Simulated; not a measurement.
**HfSiW: one candidate structure**

Aim: relax HfSiW from this start, LaSF type (P4/nmm, No. 129), and see where it ends.

Program: an electronic-structure code. Level of theory: DFT PBE, scalar-relativistic, plane waves, PAW. These are calculated values, not measurements.

### Step 1. The structure to begin with

The structure is tetragonal, space group P4/nmm (No. 129). Conventional cell: a = 3.788 Å, b = 3.788 Å, c = 6.535 Å, α = 90.00°, β = 90.00°, γ = 90.00°. Hf (site symmetry 4mm) is surrounded by 4 W at 2.42 Å and 5 Si at 2.73 to 2.79 Å. Si (site symmetry 4mm) is surrounded by 5 Hf at 2.73 to 2.79 Å and 4 W at 2.98 Å. Around W (site symmetry -4m2) lie 4 Hf at 2.42 Å and 4 W at 2.68 Å and 4 Si at 2.98 Å.

Structure file:

```cif
data_structure
_symmetry_space_group_name_H-M 'P 1'
_symmetry_Int_Tables_number 1
_cell_length_a 3.7879
_cell_length_b 3.7879
_cell_length_c 6.5352
_cell_angle_alpha 90.000
_cell_angle_beta 90.000
_cell_angle_gamma 90.000
_cell_volume 93.77
loop_
_atom_site_label
_atom_site_type_symbol
_atom_site_fract_x
_atom_site_fract_y
_atom_site_fract_z
_atom_site_occupancy
Hf1 Hf 0.50000 0.00000 0.23050 1
Hf2 Hf 0.00000 0.50000 0.76950 1
Si1 Si 0.50000 0.00000 0.64800 1
Si2 Si 0.00000 0.50000 0.35200 1
W1 W 0.00000 0.00000 0.00000 1
W2 W 0.50000 0.50000 0.00000 1
```

### Step 2. A first look at the start

input.yaml

```yaml
crystal:
  lattice:
    - [3.7879395017, 0.0, 0.0]
    - [0.0, 3.7879395017, 0.0]
    - [0.0, 0.0, 6.5351754902]
  atoms:
    - { symbol: Hf, position: [0.5, 0.0, 0.2305] }
    - { symbol: Hf, position: [0.0, 0.5, 0.7695] }
    - { symbol: Si, position: [0.5, 0.0, 0.648] }
    - { symbol: Si, position: [0.0, 0.5, 0.352] }
    - { symbol: W, position: [0.0, 0.0, 0.0] }
    - { symbol: W, position: [0.5, 0.5, 0.0] }
basis:
  ecutwfc: 420
kpoints:
  mp_grid: { grid: [6, 6, 4] }
hamiltonian:
  xc: pbe
scf:
  occupations: { method: gaussian, width: 0.1 }
  lower_state_search: "off"
output:
  forces: true
  stress: true
  eigenvalues: true
```

The run is started by

```
$ dft run input.yaml --threads 1 --pin off --max-ram 2560MiB --backend cpu --events-out ev --progress --plain --runs-dir out
```

Standard output (excerpt; [...] marks lines left out):

```text
[...]
SCF converged after 8 iterations
Free energy (F): -53474.961719 eV
[...]
E sigma→0 (E₀):  -53474.947918 eV
Entropy (-TS):   -0.027602 eV (-4.600 meV/atom)
Fermi energy:    20.307811 eV
[...]
--- Forces (eV/Å), atoms counted from 1 ---
  atom   1  Hf     0.00000000     0.00000000    11.24135145
  atom   2  Hf    -0.00000000     0.00000000   -11.24135145
  atom   3  Si    -0.00000000     0.00000000     1.46431404
  atom   4  Si     0.00000000     0.00000000    -1.46431404
  atom   5  W     -0.00000000     0.00000000     0.00000000
  atom   6  W      0.00000000     0.00000000    -0.00000000
[...]
--- Stress (GPa, compression-positive) ---
       58.145080      -0.000000       0.000000
       -0.000000      58.145080       0.000000
        0.000000       0.000000      56.363335
  P = ⅓ Tr σ = 57.5512 GPa (575.512 kbar)
--- Band table (eV; the first three rows and the last of 30) ---
[...]
```

It took 7.5 s on 1 thread of Arm Neoverse V2, shared host; peak memory 0.43 GiB.

The probe gives pressure 57.6 GPa, largest force 11.24 eV/Å, gap on this mesh none (metal). Stress or forces are large, so a loose relaxation on a coarse mesh comes first.

(Continued in part 2 of 3.)
